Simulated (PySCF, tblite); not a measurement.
# C5H9BrO2Si: geometry, infrared bands and NMR shifts

What infrared bands and NMR shifts should C5H9BrO2Si (`CC(=O)O/C=C(\Br)C[SiH3]`) show?

The runs use tblite 0.8.0 and PySCF 2.14.0, with density-fitted response routines of our own; the level of theory stands in each step. All values are computed, except where a source is named. Atoms are numbered from 0 throughout.

## 1. Starting geometry

18 atoms, charge 0, multiplicity 1; geometry from: force field or distance geometry start.

Bonds of the start (Å): C0–C1 1.51, C1–O2 1.23, C1–O3 1.37, O3–C4 1.40, C4–C5 1.35, C5–Br6 1.88, C5–C7 1.50, C7–Si8 1.87, C0–H9 1.09, C0–H10 1.09, C0–H11 1.09, C4–H12 1.08, C7–H13 1.10, C7–H14 1.09, Si8–H15 1.49, Si8–H16 1.48, Si8–H17 1.48.

## 2. Geometry optimisation with GFN2-xTB

What the job is given:

```
{"job": {"kind": "relax", "xc": "GFN2-xTB", "basis": "xTB"}, "charge": 0, "multiplicity": 1}
C      3.754400     0.252900     0.720600
C      2.515100    -0.510400     0.321800
O      2.487900    -1.738300     0.238300
O      1.487200     0.367600     0.100700
C      0.266700    -0.210300    -0.259300
C     -0.780900     0.515300    -0.701600
Br    -0.678700     2.382300    -0.911800
C     -2.071200    -0.111300    -1.124500
Si    -3.463300    -0.040600     0.121300
H      4.026500     0.932100    -0.083000
H      3.553200     0.811100     1.640700
H      4.566600    -0.443800     0.900900
H      0.226400    -1.285500    -0.156000
H     -2.408600     0.332500    -2.074600
H     -1.910100    -1.166600    -1.359500
H     -4.665400    -0.739700    -0.402300
H     -3.064100    -0.703000     1.387800
H     -3.850700     1.362200     0.415400
```

Launch:

```
$ OMP_NUM_THREADS=1 python probes_run.py task.json out
```

This one command runs all jobs of the session in turn.

The program printed:

```text
step      E/eV     max force
  0    -795.22021    2.588
  1    -795.32415    2.356
  2    -795.37150    0.544
  3    -795.38101    0.374
  4    -795.38939    0.274
  5    -795.39654    0.181
  6    -795.40215    0.197
  7    -795.40538    0.122
  8    -795.40805    0.107
  9    -795.41020    0.107
 10    -795.41241    0.138
 11    -795.41476    0.135
 12    -795.41708    0.114
 13    -795.41883    0.101
 14    -795.42007    0.078
 15    -795.42117    0.073
 16    -795.42236    0.083
 17    -795.42365    0.100
 18    -795.42494    0.102
 19    -795.42630    0.108
 20    -795.42804    0.124
 21    -795.43037    0.132
 22    -795.43297    0.142
 23    -795.43514    0.104
 24    -795.43674    0.091
 25    -795.43797    0.081
 26    -795.43903    0.086
 27    -795.44005    0.071
 28    -795.44089    0.051
 29    -795.44151    0.054
 30    -795.44198    0.051
 31    -795.44244    0.049
 32    -795.44297    0.052
 33    -795.44355    0.062
 34    -795.44405    0.062
 35    -795.44440    0.044
 36    -795.44466    0.039
 37    -795.44491    0.050
 38    -795.44518    0.055
 39    -795.44546    0.041
 40    -795.44572    0.036
 41    -795.44598    0.041
 42    -795.44625    0.047
 43    -795.44650    0.044
 44    -795.44671    0.036
 45    -795.44688    0.043
 46    -795.44706    0.039
 47    -795.44724    0.033
 48    -795.44740    0.029
 49    -795.44753    0.028
 50    -795.44766    0.034
 51    -795.44777    0.031
 52    -795.44785    0.017
 53    -795.44789    0.015
 54    -795.44793    0.016
 55    -795.44797    0.019
 56    -795.44803    0.020
 57    -795.44808    0.018
 58    -795.44812    0.013
 59    -795.44815    0.017
 60    -795.44818    0.019
 61    -795.44822    0.014
 62    -795.44824    0.011
 63    -795.44825    0.010
 64    -795.44827    0.013
 65    -795.44830    0.017
 66    -795.44834    0.024
 67    -795.44837    0.022
 68    -795.44841    0.014
 69    -795.44844    0.013
 70    -795.44847    0.014
 71    -795.44850    0.018
 72    -795.44852    0.013
 73    -795.44853    0.012
 74    -795.44855    0.010
 75    -795.44857    0.014
 76    -795.44859    0.016
 77    -795.44860    0.011
 78    -795.44862    0.010
```

Step by step: (not every step is listed)

```tsv
step	energy from step 0 (eV)	largest force (eV/Å)
0	0.0000	2.5878
1	-0.1039	2.3559
2	-0.1513	0.5436
3	-0.1608	0.3740
4	-0.1692	0.2745
5	-0.1763	0.1813
6	-0.1819	0.1973
7	-0.1852	0.1218
8	-0.1878	0.1070
14	-0.1999	0.0782
20	-0.2078	0.1236
26	-0.2188	0.0864
32	-0.2228	0.0520
38	-0.2250	0.0548
44	-0.2265	0.0362
50	-0.2275	0.0340
56	-0.2278	0.0205
62	-0.2280	0.0112
68	-0.2282	0.0136
73	-0.2283	0.0117
74	-0.2283	0.0105
75	-0.2284	0.0136
76	-0.2284	0.0163
77	-0.2284	0.0112
78	-0.2284	0.0097
```

Close pairs (by a distance rule), those that changed most:

```tsv
bond	before (Å)	after (Å)	change (Å)
C7–Si8	1.869	1.922	+0.052
C1–O2	1.231	1.201	-0.030
Si8–H17	1.485	1.460	-0.025
C5–Br6	1.882	1.906	+0.024
O3–C4	1.398	1.373	-0.024
Si8–H15	1.486	1.462	-0.024
C4–C5	1.349	1.327	-0.022
C1–O3	1.370	1.349	-0.021
```

The final coordinates are the input of the step that follows.

## 3. Vibrational analysis with GFN2-xTB

What the job is given:

```
{"job": {"kind": "ir", "xc": "GFN2-xTB", "basis": "xTB"}, "charge": 0, "multiplicity": 1}
C      3.665330     0.317222     0.755657
C      2.495786    -0.531538     0.347797
O      2.461937    -1.731640     0.322619
O      1.452104     0.251014     0.005948
C      0.286940    -0.346703    -0.407434
C     -0.773842     0.369423    -0.758132
Br    -0.647535     2.268732    -0.660675
C     -2.082968    -0.172317    -1.175969
Si    -3.415118     0.047666     0.191836
H      3.902578     1.018419    -0.041035
H      3.401454     0.891787     1.641135
H      4.521023    -0.316270     0.966662
H      0.295785    -1.428964    -0.433381
H     -2.418101     0.335880    -2.081213
H     -1.967734    -1.230421    -1.411906
H     -4.622604    -0.610089    -0.304511
H     -2.912167    -0.596996     1.404656
H     -3.651628     1.471112     0.412961
```

The program printed:

```text
mode    cm-1     km/mol
  1       7.4      2.01
  2      32.7      0.40
  3      48.0      6.66
  4      70.7      0.29
  5      74.5      3.54
  6     113.7      0.79
  7     132.8      1.24
  8     198.9      7.61
  9     265.9      2.95
 10     315.8      1.76
 11     377.0      2.51
 12     445.4      2.68
 13     487.6     17.18
 14     508.3      9.93
 15     519.5     22.56
 16     570.9     11.56
 17     598.8     37.79
 18     635.6     20.05
 19     723.3     24.89
 20     756.7     85.29
 21     774.8    229.31
 22     785.3    358.95
 23     796.4    141.60
 24     804.7     41.56
 25     942.2     17.20
 26     986.4     23.14
 27    1005.4     29.87
 28    1069.6     64.30
 29    1140.9     43.10
 30    1146.5     82.45
 31    1178.3    747.36
 32    1203.8     44.58
 33    1245.4     13.59
 34    1369.0     45.28
 35    1440.2     13.80
 36    1440.8     16.41
 37    1450.2      6.85
 38    1690.4     53.74
 39    1782.3    516.67
 40    2281.2    182.09
 41    2289.1    377.84
 42    2309.4    221.07
 43    2977.3     25.71
 44    2992.1     13.04
 45    3029.2      3.32
 46    3038.9      3.77
 47    3055.4     17.88
 48    3071.5      7.19
```

The strongest bands and the atoms that carry them (share of the mass-weighted mode):

```tsv
cm⁻¹	km/mol	atoms
775	229.3	H17 46 %, H16 38 %
785	358.9	H17 42 %, H15 33 %, H16 17 %
796	141.6	C7 22 %, H14 22 %, H13 19 %, H12 11 %
1178	747.4	C1 56 %, O3 18 %, H11 12 %
1782	516.7	C1 62 %, O2 35 %
2281	182.1	H16 87 %, H15 10 %
2289	377.8	H15 86 %
2309	221.1	H17 97 %
```

## 4. NMR shieldings: PBE0/pcSseg-1

The job, as its differences from that of step 3:

```diff
@@ -1,2 +1,2 @@
-{"job": {"kind": "ir", "xc": "GFN2-xTB", "basis": "xTB"}, "charge": 0, "multiplicity": 1}
+{"job": {"kind": "nmr", "xc": "PBE0", "basis": "pcSseg-1"}, "charge": 0, "multiplicity": 1}
 C      3.665330     0.317222     0.755657
```

Level: GIAO PBE0/pcSseg-1 NMR shielding, non-relativistic, gas phase.

The program printed:

```text
coarse grid: 72256 points
cycle   1  E = -3208.7377340732  dE =  7.213e-02  |g| = 1.115e+00  |ddm| = 4.060e+00
cycle   2  E = -3208.4182534019  dE =  3.195e-01  |g| = 1.623e+00  |ddm| = 1.672e+00
cycle   3  E = -3208.8648294056  dE = -4.466e-01  |g| = 4.129e-01  |ddm| = 1.348e+00
cycle   4  E = -3208.8918776497  dE = -2.705e-02  |g| = 1.504e-01  |ddm| = 3.347e-01
cycle   5  E = -3208.8955015970  dE = -3.624e-03  |g| = 3.788e-02  |ddm| = 1.049e-01
cycle   6  E = -3208.8957159486  dE = -2.144e-04  |g| = 1.138e-02  |ddm| = 3.106e-02
cycle   7  E = -3208.8957435517  dE = -2.760e-05  |g| = 4.096e-03  |ddm| = 1.297e-02
cycle   8  E = -3208.8957473788  dE = -3.827e-06  |g| = 1.049e-03  |ddm| = 4.428e-03
final grid: 151808 points
cycle   9  E = -3208.8957986545  dE =  3.696e-07  |g| = 1.711e-03  |ddm| = 2.760e-03
cycle  10  E = -3208.8957970837  dE =  1.571e-06  |g| = 3.179e-03  |ddm| = 3.824e-03
cycle  11  E = -3208.8957992982  dE = -2.214e-06  |g| = 3.545e-04  |ddm| = 2.541e-03
cycle  12  E = -3208.8957993240  dE = -2.584e-08  |g| = 4.837e-05  |ddm| = 2.781e-04
cycle  13  E = -3208.8957993245  dE = -4.638e-10  |g| = 9.677e-06  |ddm| = 4.366e-05
converged SCF energy = -3208.8957993245

GIAO shielding tensors (ppm)
atom      isotropic    diamagn.    paramagn.     s11        s22        s33       span
  0 C      164.069     248.203     -84.134    142.002    156.347    193.859     51.856
  1 C       14.714     247.694    -232.980    -93.789     68.074     69.857    163.646
  2 O     -112.665     403.556    -516.221   -396.501   -226.751    285.256    681.756
  3 O       77.130     403.851    -326.722    -85.588    130.773    186.204    271.791
  4 C       49.190     254.633    -205.443    -51.702     83.190    116.081    167.783
  5 C       56.176     260.726    -204.549    -14.985     73.744    109.770    124.755
  6 Br    2087.483    3124.600   -1037.117   1606.816   1914.113   2741.520   1134.704
  7 C      164.692     249.949     -85.256    146.394    153.089    194.595     48.201
  8 Si     414.475     878.840    -464.365    375.950    409.012    458.463     82.514
  9 H       29.366      27.943       1.423     25.204     29.314     33.581      8.376
 10 H       29.329      28.691       0.637     25.389     28.972     33.625      8.236
 11 H       29.813      25.062       4.751     25.461     27.974     36.004     10.543
 12 H       23.637      35.646     -12.009     19.623     22.041     29.247      9.623
 13 H       29.641      29.537       0.103     24.777     28.851     35.294     10.517
 14 H       29.561      31.326      -1.765     24.284     28.196     36.203     11.918
 15 H       27.748      27.891      -0.143     24.384     24.998     33.864      9.480
 16 H       27.979      28.917      -0.938     24.555     26.684     32.699      8.143
 17 H       27.275      28.839      -1.564     22.757     28.019     31.049      8.292
```

Wall time 66 s (1 thread of Arm Neoverse V1, shared host); peak memory 1 GiB.

Shifts follow as δ = σ(reference) − σ, with reference shieldings (ppm) from runs at the same level and on the same kind of geometry: 1H TMS 31.72, 13C TMS 186.9, 29Si TMS 349.2, 17O H2O 336.1, 79Br HBr 2622. The references are single molecules in the gas phase, so shifts against H2O, NH3, PH3, H3PO4 or CFCl3 are not on the usual liquid scales and can be off by tens of ppm. Atoms listed in one row are averaged.

```tsv
atoms	environment	σ (ppm)	δ (ppm)	δ scaled to CDCl3
C1	ester carbonyl carbon	14.7	172.2	166.2
C4	alkene carbon bearing oxygen	49.2	137.7	132.5
C5	β carbon of an enol-ether or enamine type C=C	56.2	130.7	110.8
C0	methyl carbon α to a carbonyl	164.1	22.9	20.4
C7	allylic sp3 CH2 bonded to Si	164.7	22.2	19.8
H12	hydrogen on an alkene carbon bearing oxygen	23.64	8.08	7.72
H15, H16, H17	hydrogen on a silicon bonded to C	27.67	4.05	–
H9, H10, H11	hydrogen on a methyl carbon α to a carbonyl	29.50	2.21	2.19
H13, H14	hydrogen on an allylic sp3 CH2 bonded to Si	29.60	2.12	2.10
O2	ester carbonyl oxygen	-112.7	448.7	–
O3	ester alkoxy oxygen	77.1	258.9	–
Br6	bromine bonded to C	2087	535	–
Si8	silicon bonded to C, 3 H	414.5	-65.3	–
```

The scaled column applies a straight-line fit of computed shieldings to shifts measured in CDCl3, with any fitted terms for Cl, Br or S neighbours (root-mean-square error 0.16 ppm for H, 1.9 ppm for C).

The run also stored atomic charges by several schemes (e):

```tsv
atoms	Mulliken	IAO	Hirshfeld	ESP fit
C0	-0.23	-0.48	-0.12	-0.66
C1	0.37	0.53	0.22	0.89
O2	-0.40	-0.45	-0.25	-0.57
O3	-0.42	-0.31	-0.08	-0.44
C4	0.32	0.00	0.00	0.22
C5	-0.36	-0.08	-0.01	-0.24
Br6	-0.07	0.00	-0.01	0.01
C7	-0.37	-0.53	-0.16	-0.40
Si8	0.52	0.61	0.31	0.45
```

Mayer bond orders: C0–C1 1.02, C1–O2 1.97, C1–O3 1.03, O3–C4 0.94, C4–C5 1.72, C5–Br6 1.11, C5–C7 1.04, C7–Si8 0.87.

The fields below are evaluated on a grid from the run's orbitals.

Frontier orbitals at PBE0/pcSseg-1, with the share of their density that lies nearest to each atom:

```tsv
orbital	energy (eV)	lies on
HOMO	-6.83	C4, C5 about 23 % each; Br6 22 %; O3 11 %
LUMO	-0.55	C1, C5 about 22 % each; C4 14 %; O2 14 %
```

ELF in a plane through or near 6 of the atoms.

Values, 10 rows by 14 columns:
```
0.00 0.00 0.00 0.00 0.00 0.00 0.00 0.00 0.00 0.00 0.00 0.00 0.00 0.00
0.00 0.00 0.00 0.00 0.00 0.00 0.00 0.00 0.00 0.00 0.00 0.00 0.00 0.00
0.00 0.00 0.00 0.07 0.62 0.58 0.01 0.11 0.00 0.01 0.00 0.00 0.00 0.00
0.00 0.00 0.05 0.06 0.76 0.86 0.37 0.96 0.03 0.34 0.03 0.74 0.25 0.00
0.00 0.01 0.99 0.48 0.35 0.39 0.40 0.66 0.09 0.61 0.34 1.00 0.97 0.00
0.00 0.01 0.91 0.17 0.83 0.76 0.74 0.88 0.60 0.89 0.09 0.87 0.65 0.00
0.00 0.00 0.06 0.59 0.16 0.57 0.18 0.30 0.31 0.12 0.93 0.43 0.01 0.00
0.00 0.00 0.00 0.03 0.02 0.00 0.34 0.87 0.86 0.04 0.94 0.73 0.00 0.00
0.00 0.00 0.00 0.00 0.00 0.00 0.23 0.64 0.64 0.05 0.01 0.00 0.00 0.00
0.00 0.00 0.00 0.00 0.00 0.00 0.00 0.02 0.02 0.00 0.00 0.00 0.00 0.00
```
The map spans 14.5 Å across and 9.5 Å up, centred on the molecule. Atoms in the plane (x, y in Å): C0 (-3.7, -0.3), C1 (-2.5, 0.5), O2 (-2.5, 1.7), O3 (-1.4, -0.2), H11 (-4.6, 0.3), H12 (-0.2, 1.5).

On the surface of density 0.002 e/bohr³ the electrostatic potential runs from -1.44 V near O2 to 1.14 V near H12.

## 5. Summary of results

| quantity | value |
| --- | --- |
| strongest single infrared mode (GFN2-xTB) | 1178 cm⁻¹, 747 km/mol |
| zero-point energy (GFN2-xTB) | 77.5 kcal/mol |
| 13C shifts against TMS (PBE0/pcSseg-1) | 172.2, 137.7, 130.7, 22.9, 22.2 ppm |
| 1H shifts against TMS (PBE0/pcSseg-1, means over atoms taken as alike) | 8.08, 4.05, 2.21, 2.12 ppm |
| 17O shifts against H2O (PBE0/pcSseg-1) | 448.7, 258.9 ppm |
| 79Br shifts against HBr (PBE0/pcSseg-1) | 535 ppm |
| 29Si shifts against TMS (PBE0/pcSseg-1) | -65.3 ppm |
| surface potential, least and greatest | -1.44 V and 1.14 V |

In words: Relaxing lowered the energy by 0.228 eV in 78 steps; the close pair that moved most is C7–Si8, from 1.869 to 1.922 Å. All 48 modes are real, so the xTB geometry is a minimum. The strongest single mode, at 1178 cm⁻¹, moves mainly C1. Unscaled tight-binding wavenumbers are off by several per cent, some by more. Its intensities can rank the bands wrongly. C5 stands next to heavy halogen, whose spin-orbit shielding this run leaves out, so the computed shift lies too far downfield, most of all for carbon beside Br or I. At PBE0/pcSseg-1: The largest span, 1135 ppm, is at Br6, where the paramagnetic term is -1037 ppm. At PBE0/pcSseg-1, counted by nearest atom on the grid, the HOMO lies on C4, C5 about 23 % each; Br6 22 %, the LUMO on C1, C5 about 22 % each; C4 14 %. Spin-orbit coupling is left out, which matters for shieldings and couplings at and beside the heavy atoms.
